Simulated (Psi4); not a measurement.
**SiCNCl2F (SMILES N#C[Si](F)(Cl)Cl) at MP3/cc-pVDZ**

What is the vertical ionisation energy of SiCNCl2F at MP3/cc-pVDZ? 

The calculation is run with Psi4 1.11.

4 further runs of the same task are left out: 1 that didn't finish, 3 set aside as unsound or not needed. Runs told in other sessions of the task aren't counted.

### 1 The structure to begin with

SiCNCl2F: 6 atoms, total charge 0, spin state singlet. As SMILES, `N#C[Si](F)(Cl)Cl`. Geometry: relaxed at PBE0-D4/def2-TZVP.

Bond lengths: N1–C2 1.151 Å, C2–Si3 1.830 Å, Si3–F4 1.572 Å, Si3–Cl5 2.006 Å, Si3–Cl6 2.006 Å. Angles: N1–C2–Si3 179.1°, C2–Si3–F4 107.4°, C2–Si3–Cl5 109.0°, C2–Si3–Cl6 109.0°, F4–Si3–Cl5 109.6°, F4–Si3–Cl6 109.6°, Cl5–Si3–Cl6 112.0°.

### 2 A single-point energy at MP3/cc-pVDZ

The input, calc.py:

```python
import psi4

psi4.set_memory('2200 MB')
psi4.set_num_threads(1)
psi4.set_output_file('output.dat', False)

m = psi4.geometry("""
N      3.31193401    -2.57191726     2.10553285
C      1.74440619    -1.44242795     1.10719054
Si    -0.72168641     0.39740940    -0.47129770
F     -2.78073199    -1.51537138    -1.43392418
Cl     0.79916518     2.22439662    -3.42512860
Cl    -2.27352950     2.78677912     2.03013278
units bohr
symmetry c1
""")

psi4.set_options({
    'puream': True,
    'e_convergence': 1e-09,
    'd_convergence': 1e-08,
    'scf_type': 'pk',
    'num_frozen_docc': 18,
    'mp_type': 'conv',
})

e_tot = psi4.energy("mp3/cc-pVDZ", molecule=m)
print(f'mp3/cc-pVDZ energy: {e_tot:.10f} Eh')
for k, v in sorted(psi4.core.scalar_variables().items()):
    print(f'{k:45s} {v:18.10f}')
```

The run is started by

```console
$ python calc.py
```

output.dat (excerpt; [...] marks lines left out):

```text
[...]
  Running in c1 symmetry.
[...]
  Nuclear repulsion =  414.637220101123148
[...]
  Multiplicity = 1
[...]
  Nalpha       = 35
  Nbeta        = 35
[...]
    Number of basis functions: 96
[...]
   @RHF iter   1: -1399.77240630511346   -7.56799e-01   4.48961e-03 DIIS/ADIIS
[...]
   @RHF iter  13: -1399.86530649933729   -5.45697e-12   6.03549e-09 DIIS
[...]
    Orbital Energies [Eh]
    ---------------------
    Doubly Occupied:
       1A   -104.875820     2A   -104.875802     3A    -68.972922
       4A    -26.348718     5A    -15.626654     6A    -11.292575
       7A    -10.605525     8A    -10.605504     9A     -8.072644
      10A     -8.072624    11A     -8.069787    12A     -8.069773
      13A     -8.069767    14A     -8.069752    15A     -6.308587
      16A     -4.417034    17A     -4.416048    18A     -4.415204
      19A     -1.654974    20A     -1.256257    21A     -1.172808
      22A     -1.142229    23A     -0.848511    24A     -0.760377
      25A     -0.725278    26A     -0.714511    27A     -0.641949
      28A     -0.594038    29A     -0.587848    30A     -0.537951
      31A     -0.528224    32A     -0.525010    33A     -0.504071
      34A     -0.503146    35A     -0.494107
[...]
  @RHF Final Energy: -1399.86530649933729
   => Energetics <=
    Nuclear Repulsion Energy =            414.6372201011231482
    One-Electron Energy =               -2760.2529918537911726
    Two-Electron Energy =                 945.7504652533307308
    Total Energy =                      -1399.8653064993372936
[...]
 Multipole Moments:
 ------------------------------------------------------------------------------------
     Multipole            Electronic (a.u.)      Nuclear  (a.u.)        Total (a.u.)
 ------------------------------------------------------------------------------------
 L = 1.  Multiply by 2.5417464519 to convert [e a0] to [Debye]
 Dipole X            :         -1.9300077            1.5047054           -0.4253024
 Dipole Y            :          1.2351055           -0.5990593            0.6360462
 Dipole Z            :         -1.2136683            0.9091388           -0.3045295
 Magnitude           :                                                    0.8235139
[...]
	SCS-MP2 Total Energy (a.u.)        : -1400.64815713671669
	SOS-MP2 Total Energy (a.u.)        : -1400.63268325412105
[...]
	SOS-PI-MP2 Total Energy (a.u.)     : -1400.69171223525814
[...]
	MP2 Total Energy (a.u.)            : -1400.67910490190798
[...]
	SCS-MP3 Total Energy (a.u.)        : -1400.65276289567510
[...]
	MP3 Total Energy (a.u.)            : -1400.69752793774182
[...]
```

It took 77 s on 1 thread of Intel Xeon Platinum 8259CL at 2.50GHz (Skylake/Cascade Lake), shared host; peak memory 0.71 GiB.

### 3 The doublet cation

The input, calc.inp:

```
memory 2200 mb

molecule molecule1 {
  1 2
  N      1.752600    -1.361000     1.114200
  C      0.923100    -0.763300     0.585900
  Si    -0.381900     0.210300    -0.249400
  F     -1.471500    -0.801900    -0.758800
  Cl     0.422900     1.177100    -1.812500
  Cl    -1.203100     1.474700     1.074300
  units angstrom
  symmetry c1
}

set basis cc-pVDZ
set reference uhf
set puream true
set e_convergence 1e-09
set d_convergence 1e-08
set scf_type pk
set num_frozen_docc 18
set maxiter 100
set mp_type conv

energy("mp3")
```

The run is started by

```console
$ psi4 calc.inp calc.out -n 1
```

calc.out (excerpt; [...] marks lines left out):

```text
[...]
  Running in c1 symmetry.
[...]
  Nuclear repulsion =  414.637220120483050
[...]
  Multiplicity = 2
[...]
  Nalpha       = 35
  Nbeta        = 34
[...]
    Number of basis functions: 96
[...]
   @UHF iter   1: -1399.25932360123534   -2.43716e-01   5.15190e-03 ADIIS/DIIS
[...]
   @UHF iter  61: -1399.40535013937233   -4.77485e-11   9.62376e-09 DIIS
[...]
   @S^2 Observed:                8.022984505E-01
[...]
  @UHF Final Energy: -1399.40535013937233
   => Energetics <=
    Nuclear Repulsion Energy =            414.6372201204830503
    One-Electron Energy =               -2743.7901303209096113
    Two-Electron Energy =                 929.7475600610540596
    Total Energy =                      -1399.4053501393723309
  UHF NO Occupations:
  HONO-2 :   33  A 1.9985930
  HONO-1 :   34  A 1.9784034
  HONO-0 :   35  A 1.0000000
  LUNO+0 :   36  A 0.0215966
  LUNO+1 :   37  A 0.0014070
[...]
 Multipole Moments:
 ------------------------------------------------------------------------------------
     Multipole            Electronic (a.u.)      Nuclear  (a.u.)        Total (a.u.)
 ------------------------------------------------------------------------------------
 L = 1.  Multiply by 2.5417464519 to convert [e a0] to [Debye]
 Dipole X            :         -1.9952920            1.5047054           -0.4905866
 Dipole Y            :          2.2937052           -0.5990592            1.6946460
 Dipole Z            :         -1.3586299            0.9091388           -0.4494911
 Magnitude           :                                                    1.8205885
[...]
	SCS-MP2 Total Energy (a.u.)        : -1400.18245595207168
	SOS-MP2 Total Energy (a.u.)        : -1400.16699783350714
[...]
	SOS-PI-MP2 Total Energy (a.u.)     : -1400.22558611767136
[...]
	MP2 Total Energy (a.u.)            : -1400.21337218920098
[...]
	SCS-MP3 Total Energy (a.u.)        : -1400.18746072412273
[...]
	MP3 Total Energy (a.u.)            : -1400.23339127740496
[...]
```

It took 80 s on 1 thread of Intel Xeon Platinum 8259CL at 2.50GHz (Skylake/Cascade Lake), shared host; peak memory 0.72 GiB.

### 4 Outcome

Level: MP3/cc-pVDZ, 18 core orbitals frozen.

```
                                                                  quantity           value
                                            singlet SiCNCl2F: total energy  -1400.69753 Eh
                     singlet SiCNCl2F: HOMO energy (Hartree–Fock orbitals)       -13.45 eV
                     singlet SiCNCl2F: LUMO energy (Hartree–Fock orbitals)         2.57 eV
                   singlet SiCNCl2F: HOMO–LUMO gap (Hartree–Fock orbitals)        16.01 eV
            singlet SiCNCl2F: correlation energy (18 core orbitals frozen)      -832.2 mEh
                                              doublet cation: total energy  -1400.23339 Eh
doublet cation: HOMO energy (Hartree–Fock orbitals) (highest over α and β)       -18.12 eV
 doublet cation: LUMO energy (Hartree–Fock orbitals) (lowest over α and β)       -11.42 eV
              doublet cation: correlation energy (18 core orbitals frozen)      -828.0 mEh
                         doublet cation: ⟨S²⟩ of the reference determinant           0.802
                        vertical ionisation energy (to the doublet cation)       12.630 eV
```

In words: Removing an electron at fixed nuclei costs 12.63 eV (291 kcal/mol).
